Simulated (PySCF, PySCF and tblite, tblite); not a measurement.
# C5H10BF: a scan of ring puckering, part 3 of 4

PySCF and tblite. Atoms count from 0.

## Step 15: Shieldings, coordinate held at 28.5: PBE0/pcSseg-1

The job: settings as JSON, then the geometry in Å.

```
{"job": {"kind": "nmr", "xc": "PBE0", "basis": "pcSseg-1", "every": 1, "pop": false}, "charge": 0, "multiplicity": 1}
B      1.746497     1.276208    -0.020840
C      0.939583    -0.026736     0.294962
C      0.565328    -1.074729    -0.777749
C     -0.616030    -1.462399     0.120251
C     -0.591182    -0.018576     0.626594
C     -1.446612     0.983839    -0.113466
F     -0.873724     0.106526     1.984020
H      1.527425     2.262030     0.566103
H      2.591216     1.250873    -0.828316
H      1.440459    -0.531575     1.126465
H      0.248457    -0.616878    -1.709455
H      1.300221    -1.850483    -0.989708
H     -0.328477    -2.154947     0.905517
H     -1.533931    -1.805749    -0.358424
H     -1.214777     0.984820    -1.173417
H     -1.267121     1.977635     0.290048
H     -2.497767     0.735539     0.024254
```

What it wrote:

```text
coarse grid: 13808 points
cycle   1  E = -320.6691097091  dE =  7.294e-01  |g| = 5.590e-01  |ddm| = 3.485e+00
cycle   2  E = -320.6469979308  dE =  2.211e-02  |g| = 7.135e-01  |ddm| = 9.645e-01
cycle   3  E = -320.7324939671  dE = -8.550e-02  |g| = 7.136e-02  |ddm| = 5.417e-01
cycle   4  E = -320.7332810554  dE = -7.871e-04  |g| = 3.371e-02  |ddm| = 7.581e-02
cycle   5  E = -320.7335184367  dE = -2.374e-04  |g| = 5.399e-03  |ddm| = 3.281e-02
cycle   6  E = -320.7335247067  dE = -6.270e-06  |g| = 1.975e-03  |ddm| = 6.574e-03
final grid: 132576 points
cycle   7  E = -320.7830288079  dE = -5.465e-05  |g| = 9.888e-03  |ddm| = 4.138e-02
cycle   8  E = -320.7830089827  dE =  1.983e-05  |g| = 1.408e-02  |ddm| = 2.113e-02
cycle   9  E = -320.7830526452  dE = -4.366e-05  |g| = 1.302e-03  |ddm| = 1.181e-02
cycle  10  E = -320.7830529283  dE = -2.830e-07  |g| = 3.122e-04  |ddm| = 1.219e-03
cycle  11  E = -320.7830529429  dE = -1.468e-08  |g| = 6.444e-05  |ddm| = 2.544e-04
cycle  12  E = -320.7830529439  dE = -9.520e-10  |g| = 1.829e-05  |ddm| = 7.026e-05
converged SCF energy = -320.7830529439

GIAO shielding tensors (ppm)
atom      isotropic    diamagn.    paramagn.     s11        s22        s33       span
  0 B        8.376     190.576    -182.200    -72.405    -34.140    131.674    204.079
  1 C      128.256     254.629    -126.373    106.312    130.805    147.653     41.341
  2 C      167.228     249.928     -82.699    150.731    173.150    177.803     27.072
  3 C      146.111     252.332    -106.221    131.508    142.867    163.958     32.450
  4 C       87.209     241.718    -154.509     60.524     63.377    137.727     77.203
  5 C      165.576     250.098     -84.523    153.724    155.434    187.569     33.845
  6 F      301.777     474.862    -173.085    271.301    286.741    347.290     75.989
  7 H       23.428      29.801      -6.372     14.288     26.797     29.201     14.913
  8 H       23.644      29.420      -5.777     15.242     26.918     28.772     13.530
  9 H       29.512      32.160      -2.648     26.489     29.243     32.802      6.313
 10 H       30.565      31.993      -1.428     26.319     29.898     35.478      9.159
 11 H       29.701      30.310      -0.609     25.342     26.748     37.013     11.671
 12 H       29.373      31.595      -2.222     26.981     27.568     33.570      6.589
 13 H       29.757      31.167      -1.410     26.361     26.966     35.945      9.584
 14 H       30.742      31.318      -0.576     26.127     30.521     35.577      9.451
 15 H       29.942      30.201      -0.260     25.936     27.886     36.002     10.066
 16 H       30.230      29.352       0.878     26.668     27.782     36.241      9.573
```

Wall time 18 s (1 thread of Intel Xeon Platinum 8488C, shared host); peak memory 0.78 GiB.

This run: HOMO -8.16 eV, LUMO -1.51 eV; dipole 1.69 D.

## Step 16: Couplings, coordinate held at -34.7: B3LYP/pcJ-1+6-31G*

The job: settings as JSON, then the geometry in Å.

```
{"job": {"kind": "j", "xc": "B3LYP", "basis": {"default": "6-31G*", "H": "pcJ-1", "F": "pcJ-1"}, "nuclei": ["H", "F"], "every": 2, "pop": false}, "charge": 0, "multiplicity": 1}
B      1.378335     1.161196    -0.811727
C      0.964550     0.090960     0.239994
C      0.902805    -1.398887    -0.143371
C     -0.536899    -1.101072    -0.581021
C     -0.567411    -0.118316     0.593928
C     -1.532447     1.048061     0.600478
F     -0.697855    -0.788257     1.794876
H      0.991080     2.259701    -0.715984
H      2.123741     0.876371    -1.665906
H      1.560868     0.303828     1.139556
H      1.595413    -1.745766    -0.910277
H      0.936078    -2.059724     0.716121
H     -1.260414    -1.917995    -0.560431
H     -0.574906    -0.573755    -1.527608
H     -1.526399     1.544200    -0.364846
H     -1.251314     1.761580     1.372049
H     -2.536736     0.685230     0.812586
```

What it wrote:

```text
coarse grid: 13808 points
cycle   1  E = -321.1563797880  dE =  6.948e-01  |g| = 6.127e-01  |ddm| = 3.340e+00
cycle   2  E = -321.1198727851  dE =  3.651e-02  |g| = 7.986e-01  |ddm| = 1.001e+00
cycle   3  E = -321.2344182426  dE = -1.145e-01  |g| = 8.007e-02  |ddm| = 5.465e-01
cycle   4  E = -321.2353386010  dE = -9.204e-04  |g| = 3.846e-02  |ddm| = 8.017e-02
cycle   5  E = -321.2356390563  dE = -3.005e-04  |g| = 6.155e-03  |ddm| = 3.488e-02
cycle   6  E = -321.2356464438  dE = -7.387e-06  |g| = 2.528e-03  |ddm| = 7.512e-03
final grid: 132576 points
cycle   7  E = -321.2028822358  dE = -8.057e-05  |g| = 9.446e-03  |ddm| = 3.114e-02
cycle   8  E = -321.2028605853  dE =  2.165e-05  |g| = 1.394e-02  |ddm| = 2.010e-02
cycle   9  E = -321.2029030852  dE = -4.250e-05  |g| = 1.139e-03  |ddm| = 1.189e-02
cycle  10  E = -321.2029032843  dE = -1.991e-07  |g| = 3.447e-04  |ddm| = 9.489e-04
cycle  11  E = -321.2029033039  dE = -1.957e-08  |g| = 6.924e-05  |ddm| = 2.815e-04
cycle  12  E = -321.2029033049  dE = -1.046e-09  |g| = 2.185e-05  |ddm| = 7.434e-05
cycle  13  E = -321.2029033051  dE = -1.135e-10  |g| = 3.665e-06  |ddm| = 1.992e-05
converged SCF energy = -321.2029033051

Indirect spin-spin couplings (Hz)
  i      j    bonds     total        FC       PSO       DSO        SD
  6 F    7 H    4     -1.317    -0.604     0.286    -0.887    -0.113
  6 F    8 H    4      4.906     5.508     0.502    -1.158     0.054
  6 F    9 H    3     12.231    10.848     1.205     0.408    -0.230
  6 F   10 H    4      0.401     0.514     1.735    -1.636    -0.212
  6 F   11 H    4      4.520     4.287    -0.950     1.440    -0.257
  6 F   12 H    3      8.167     7.205     1.140     0.034    -0.212
  6 F   13 H    3     19.696    20.663     1.179    -2.016    -0.130
  6 F   14 H    3     46.694    48.253     0.392    -1.966     0.015
  6 F   15 H    3      2.667     2.081     1.061    -0.123    -0.352
  6 F   16 H    3      9.075     8.458     1.021     0.115    -0.519
  7 H    8 H    2      4.085     5.069     1.039    -2.023         -
  7 H    9 H    3     -1.637    -1.476     0.373    -0.534         -
  7 H   10 H    4     -0.688    -0.218     0.642    -1.112         -
  7 H   11 H    4      0.890     1.380     1.016    -1.506         -
  7 H   12 H    5     -0.375     0.028     0.887    -1.291         -
  7 H   14 H    5      0.690     0.201    -1.108     1.597         -
  7 H   15 H    5      0.165    -0.047    -0.536     0.748         -
  7 H   16 H    5     -0.171     0.099     0.669    -0.938         -
  8 H    9 H    3     -2.190    -1.792     0.699    -1.097         -
  8 H   11 H    4     -0.568    -0.178     0.832    -1.222         -
  8 H   12 H    5     -0.390    -0.036     0.801    -1.156         -
  8 H   15 H    5     -0.349    -0.015     0.525    -0.859         -
  8 H   16 H    5     -0.443    -0.071     0.778    -1.150         -
  9 H   10 H    3      0.660     1.111     1.022    -1.473         -
  9 H   11 H    3      7.898     7.787    -0.134     0.245         -
  9 H   12 H    4      9.159     9.800     1.537    -2.178         -
  9 H   13 H    4      2.246     2.942     1.429    -2.125         -
  9 H   14 H    4      0.223     0.550     0.759    -1.086         -
  9 H   15 H    4     -0.411    -0.504    -0.259     0.351         -
  9 H   16 H    4     -0.920    -0.467     1.126    -1.580         -
 10 H   11 H    2     -9.161    -8.731     1.819    -2.249         -
 10 H   12 H    3     -0.191     0.278     0.954    -1.422         -
 10 H   13 H    3      6.860     6.873     0.184    -0.197         -
 10 H   14 H    5     -0.402    -0.089     0.712    -1.025         -
 10 H   15 H    5     -0.493    -0.075     1.053    -1.471         -
 10 H   16 H    5     -0.305     0.115     1.064    -1.484         -
 11 H   12 H    3      5.814     5.836     0.107    -0.128         -
 11 H   13 H    3     11.621    12.532     1.820    -2.731         -
 11 H   14 H    5     -0.401     0.056     1.104    -1.561         -
 11 H   15 H    5     -0.345    -0.026     0.963    -1.283         -
 11 H   16 H    5     -0.303     0.002     0.953    -1.258         -
 12 H   13 H    2     -9.752    -9.349     1.808    -2.212         -
 12 H   15 H    4     -0.761    -0.242     1.197    -1.716         -
 12 H   16 H    4     -0.253    -0.277    -0.167     0.191         -
 13 H   14 H    4      0.954     0.485    -1.147     1.617         -
 13 H   15 H    4     -0.200     0.220     0.938    -1.358         -
 13 H   16 H    4     -0.276    -0.109     0.324    -0.491         -
 14 H   15 H    2    -14.017   -13.547     1.963    -2.432         -
 14 H   16 H    2    -13.920   -13.435     1.969    -2.454         -
 15 H   16 H    2    -14.396   -13.943     1.933    -2.387         -
```

Wall time 32 s (1 thread of Intel Xeon Platinum 8488C, shared host); peak memory 0.92 GiB.

In short: HOMO -7.94 eV, LUMO -1.59 eV; dipole 1.06 D.

## Step 17: Couplings, coordinate held at -7.7: B3LYP/pcJ-1+6-31G*

The job: settings as JSON, then the geometry in Å.

```
{"job": {"kind": "j", "xc": "B3LYP", "basis": {"default": "6-31G*", "H": "pcJ-1", "F": "pcJ-1"}, "nuclei": ["H", "F"], "every": 2, "pop": false}, "charge": 0, "multiplicity": 1}
B      1.520932     1.289376    -0.466273
C      0.939355     0.036529     0.263719
C      0.857935    -1.330834    -0.456556
C     -0.667739    -1.326551    -0.279942
C     -0.567665    -0.077765     0.608755
C     -1.489114     1.084171     0.301174
F     -0.750590    -0.411527     1.947989
H      1.179127     2.365869    -0.168814
H      2.344718     1.145577    -1.283317
H      1.524250    -0.031230     1.190504
H      1.200187    -1.325359    -1.489126
H      1.351835    -2.140668     0.075509
H     -1.084968    -2.193354     0.228368
H     -1.221323    -1.145952    -1.198097
H     -1.380297     1.380460    -0.737729
H     -1.247650     1.928825     0.941520
H     -2.519429     0.787830     0.489155
```

What it wrote:

```text
coarse grid: 13808 points
cycle   1  E = -321.1678149862  dE =  6.464e-01  |g| = 6.227e-01  |ddm| = 3.359e+00
cycle   2  E = -321.1296445616  dE =  3.817e-02  |g| = 8.199e-01  |ddm| = 1.044e+00
cycle   3  E = -321.2476774022  dE = -1.180e-01  |g| = 8.335e-02  |ddm| = 5.656e-01
cycle   4  E = -321.2486952747  dE = -1.018e-03  |g| = 3.940e-02  |ddm| = 8.506e-02
cycle   5  E = -321.2490123572  dE = -3.171e-04  |g| = 5.905e-03  |ddm| = 3.568e-02
cycle   6  E = -321.2490197540  dE = -7.397e-06  |g| = 2.318e-03  |ddm| = 7.202e-03
final grid: 132576 points
cycle   7  E = -321.2157452745  dE = -7.476e-05  |g| = 9.518e-03  |ddm| = 2.852e-02
cycle   8  E = -321.2157226524  dE =  2.262e-05  |g| = 1.423e-02  |ddm| = 2.018e-02
cycle   9  E = -321.2157663555  dE = -4.370e-05  |g| = 1.156e-03  |ddm| = 1.174e-02
cycle  10  E = -321.2157665699  dE = -2.144e-07  |g| = 3.346e-04  |ddm| = 1.034e-03
cycle  11  E = -321.2157665883  dE = -1.840e-08  |g| = 6.382e-05  |ddm| = 2.576e-04
cycle  12  E = -321.2157665892  dE = -9.247e-10  |g| = 1.963e-05  |ddm| = 7.029e-05
converged SCF energy = -321.2157665892

Indirect spin-spin couplings (Hz)
  i      j    bonds     total        FC       PSO       DSO        SD
  6 F    7 H    4     -0.722    -0.533     0.553    -0.537    -0.205
  6 F    8 H    4      3.447     3.603     0.796    -1.093     0.141
  6 F    9 H    3     28.892    28.113     0.691     0.828    -0.739
  6 F   10 H    4      2.930     3.527     1.247    -1.714    -0.130
  6 F   11 H    4     -1.268    -1.095     0.318    -0.258    -0.232
  6 F   12 H    3     25.032    24.342     0.730     0.516    -0.557
  6 F   13 H    3     21.294    21.867     1.267    -1.681    -0.159
  6 F   14 H    3     44.109    45.806     0.364    -1.977    -0.083
  6 F   15 H    3      6.639     6.023     1.000     0.007    -0.391
  6 F   16 H    3      6.538     5.815     1.157     0.002    -0.435
  7 H    8 H    2      3.888     4.882     1.038    -2.033         -
  7 H    9 H    3     -1.687    -1.501     0.404    -0.591         -
  7 H   10 H    4     -0.484    -0.080     0.519    -0.923         -
  7 H   11 H    4     -0.298     0.182     0.924    -1.405         -
  7 H   12 H    5     -0.474    -0.068     0.944    -1.350         -
  7 H   13 H    5     -0.285    -0.075     0.419    -0.629         -
  7 H   14 H    5      0.560     0.226    -0.707     1.041         -
  7 H   15 H    5      0.582     0.152    -1.029     1.459         -
  8 H    9 H    3     -2.116    -1.790     0.607    -0.934         -
  8 H   11 H    4     -0.414    -0.181     0.489    -0.722         -
  8 H   12 H    5     -0.442    -0.064     0.879    -1.257         -
  8 H   15 H    5     -0.334    -0.028     0.414    -0.721         -
  8 H   16 H    5     -0.390    -0.007     0.791    -1.173         -
  9 H   10 H    3      5.774     6.390     1.389    -2.005         -
  9 H   11 H    3     14.328    14.063    -0.304     0.569         -
  9 H   12 H    4      1.358     1.764     0.855    -1.261         -
  9 H   13 H    4     -2.392    -1.644     1.516    -2.265         -
  9 H   14 H    4      1.208     1.658     1.019    -1.469         -
  9 H   15 H    4     -0.417    -0.321     0.212    -0.308         -
  9 H   16 H    4      0.658     1.149     1.247    -1.738         -
 10 H   11 H    2    -12.408   -11.994     1.912    -2.326         -
 10 H   12 H    3      3.574     4.227     1.347    -2.000         -
 10 H   13 H    3     11.418    11.277    -0.068     0.209         -
 10 H   15 H    5     -0.442    -0.065     0.878    -1.254         -
 10 H   16 H    5     -0.403    -0.046     0.850    -1.207         -
 11 H   12 H    3     11.915    11.771    -0.098     0.242         -
 11 H   13 H    3      8.266     9.029     1.574    -2.337         -
 11 H   14 H    5     -0.358     0.082     0.980    -1.420         -
 11 H   15 H    5     -0.439    -0.030     1.046    -1.455         -
 11 H   16 H    5     -0.432    -0.033     1.025    -1.424         -
 12 H   13 H    2    -14.587   -14.211     1.779    -2.155         -
 12 H   14 H    4      0.225     0.661     0.943    -1.379         -
 12 H   15 H    4      0.439     0.954     1.243    -1.758         -
 12 H   16 H    4     -0.420    -0.337     0.112    -0.195         -
 13 H   14 H    4      0.995     0.555    -1.046     1.487         -
 13 H   15 H    4      0.423     0.881     1.049    -1.507         -
 14 H   15 H    2    -13.994   -13.546     1.935    -2.383         -
 14 H   16 H    2    -13.593   -13.124     1.968    -2.438         -
 15 H   16 H    2    -13.915   -13.464     1.908    -2.360         -
```

Wall time 31 s (1 thread of Intel Xeon Platinum 8488C, shared host); peak memory 0.92 GiB.

This run: HOMO -8.00 eV, LUMO -1.50 eV; dipole 1.33 D.

## Step 18: Couplings, coordinate held at 22.4: B3LYP/pcJ-1+6-31G*

The job: settings as JSON, then the geometry in Å.

```
{"job": {"kind": "j", "xc": "B3LYP", "basis": {"default": "6-31G*", "H": "pcJ-1", "F": "pcJ-1"}, "nuclei": ["H", "F"], "every": 2, "pop": false}, "charge": 0, "multiplicity": 1}
B      1.708403     1.296041    -0.077431
C      0.934121    -0.011827     0.290427
C      0.619048    -1.121631    -0.740241
C     -0.644336    -1.449744     0.066361
C     -0.579909    -0.030141     0.639912
C     -1.441642     1.001002    -0.056676
F     -0.845472     0.035616     2.003259
H      1.460865     2.302719     0.460454
H      2.559968     1.252434    -0.876570
H      1.459570    -0.461508     1.140770
H      0.388818    -0.713598    -1.721162
H      1.353426    -1.917583    -0.846508
H     -0.460029    -2.190462     0.840560
H     -1.544934    -1.713236    -0.487214
H     -1.207904     1.029863    -1.116516
H     -1.260279     1.982091     0.375022
H     -2.492896     0.750156     0.074295
```

What it wrote:

```text
coarse grid: 13808 points
cycle   1  E = -321.1699749534  dE =  6.600e-01  |g| = 6.181e-01  |ddm| = 3.347e+00
cycle   2  E = -321.1336094378  dE =  3.637e-02  |g| = 8.117e-01  |ddm| = 1.033e+00
cycle   3  E = -321.2486462645  dE = -1.150e-01  |g| = 7.936e-02  |ddm| = 5.564e-01
cycle   4  E = -321.2495261615  dE = -8.799e-04  |g| = 4.011e-02  |ddm| = 8.270e-02
cycle   5  E = -321.2498544295  dE = -3.283e-04  |g| = 6.109e-03  |ddm| = 3.734e-02
cycle   6  E = -321.2498627220  dE = -8.292e-06  |g| = 2.264e-03  |ddm| = 7.710e-03
final grid: 132576 points
cycle   7  E = -321.2164026482  dE = -8.007e-05  |g| = 9.670e-03  |ddm| = 2.873e-02
cycle   8  E = -321.2163780207  dE =  2.463e-05  |g| = 1.471e-02  |ddm| = 2.045e-02
cycle   9  E = -321.2164243088  dE = -4.629e-05  |g| = 1.210e-03  |ddm| = 1.206e-02
cycle  10  E = -321.2164245406  dE = -2.318e-07  |g| = 3.463e-04  |ddm| = 1.071e-03
cycle  11  E = -321.2164245606  dE = -2.005e-08  |g| = 5.981e-05  |ddm| = 2.785e-04
cycle  12  E = -321.2164245615  dE = -8.163e-10  |g| = 1.822e-05  |ddm| = 7.148e-05
converged SCF energy = -321.2164245615

Indirect spin-spin couplings (Hz)
  i      j    bonds     total        FC       PSO       DSO        SD
  6 F    7 H    4     -0.170    -0.367     0.410    -0.031    -0.181
  6 F    8 H    4      1.018     1.156     0.867    -1.020     0.015
  6 F    9 H    3     19.042    17.727     1.337     0.616    -0.639
  6 F   10 H    4      0.318     2.178    -0.319    -1.638     0.098
  6 F   11 H    4      5.433     6.753     0.229    -1.350    -0.200
  6 F   12 H    3     19.148    18.138     1.157     0.425    -0.572
  6 F   13 H    3      2.338     1.805     1.608    -1.122     0.048
  6 F   14 H    3     44.732    46.634     0.129    -1.974    -0.058
  6 F   15 H    3      8.948     8.355     1.030     0.083    -0.521
  6 F   16 H    3      4.479     3.670     1.329    -0.125    -0.396
  7 H    8 H    2      3.458     4.497     1.029    -2.069         -
  7 H    9 H    3     -1.425    -1.180     0.494    -0.740         -
  7 H   10 H    4     -0.653    -0.341     0.437    -0.750         -
  7 H   11 H    4     -0.949    -0.471     0.836    -1.314         -
  7 H   12 H    5     -0.371    -0.039     0.827    -1.159         -
  7 H   13 H    5     -0.413    -0.066     0.828    -1.175         -
  7 H   15 H    5      0.615     0.160    -1.095     1.550         -
  7 H   16 H    5     -0.182     0.089     0.698    -0.970         -
  8 H    9 H    3     -1.594    -1.297     0.578    -0.875         -
  8 H   11 H    4     -0.268    -0.230     0.055    -0.093         -
  8 H   12 H    5     -0.270     0.046     0.764    -1.080         -
  8 H   13 H    5     -0.330    -0.022     0.760    -1.068         -
  8 H   15 H    5     -0.237    -0.013     0.264    -0.488         -
  8 H   16 H    5     -0.288     0.080     0.801    -1.168         -
  9 H   10 H    3     11.954    12.761     1.757    -2.564         -
  9 H   11 H    3     10.539    10.403    -0.037     0.173         -
  9 H   12 H    4      0.269    -0.012    -0.710     0.991         -
  9 H   13 H    4     -0.528     0.163     1.422    -2.113         -
  9 H   14 H    4      0.541     1.083     1.174    -1.716         -
  9 H   15 H    4     -0.649    -0.300     0.818    -1.166         -
  9 H   16 H    4      2.047     2.579     1.337    -1.869         -
 10 H   11 H    2    -11.536   -11.148     1.908    -2.297         -
 10 H   12 H    3     10.777    11.631     1.753    -2.607         -
 10 H   13 H    3      8.200     8.149     0.041     0.010         -
 10 H   14 H    5      0.616    -0.091    -1.713     2.420         -
 10 H   15 H    5     -0.175     0.071     0.518    -0.764         -
 10 H   16 H    5     -0.164     0.029     0.401    -0.595         -
 11 H   12 H    3     10.453    10.403     0.065    -0.015         -
 11 H   13 H    3      0.855     1.402     1.123    -1.669         -
 11 H   14 H    5     -0.254     0.094     0.774    -1.121         -
 11 H   15 H    5     -0.592    -0.117     1.137    -1.612         -
 11 H   16 H    5     -0.531    -0.076     1.092    -1.547         -
 12 H   13 H    2    -11.665   -11.271     1.774    -2.168         -
 12 H   14 H    4     -0.199     0.368     1.191    -1.758         -
 12 H   15 H    4      2.113     2.659     1.343    -1.889         -
 12 H   16 H    4     -0.625    -0.285     0.739    -1.079         -
 13 H   14 H    4      0.224     0.072    -0.412     0.564         -
 13 H   15 H    4     -0.161     0.316     1.104    -1.581         -
 14 H   15 H    2    -14.245   -13.808     1.879    -2.316         -
 14 H   16 H    2    -14.027   -13.576     1.917    -2.368         -
 15 H   16 H    2    -13.628   -13.178     1.893    -2.343         -
```

It took 31 s on 1 thread of Intel Xeon Platinum 8488C, shared host; peak memory 0.92 GiB.

Key values: HOMO -7.89 eV, LUMO -1.49 eV; dipole 1.68 D.

(Part 3 of 4 ends here.)
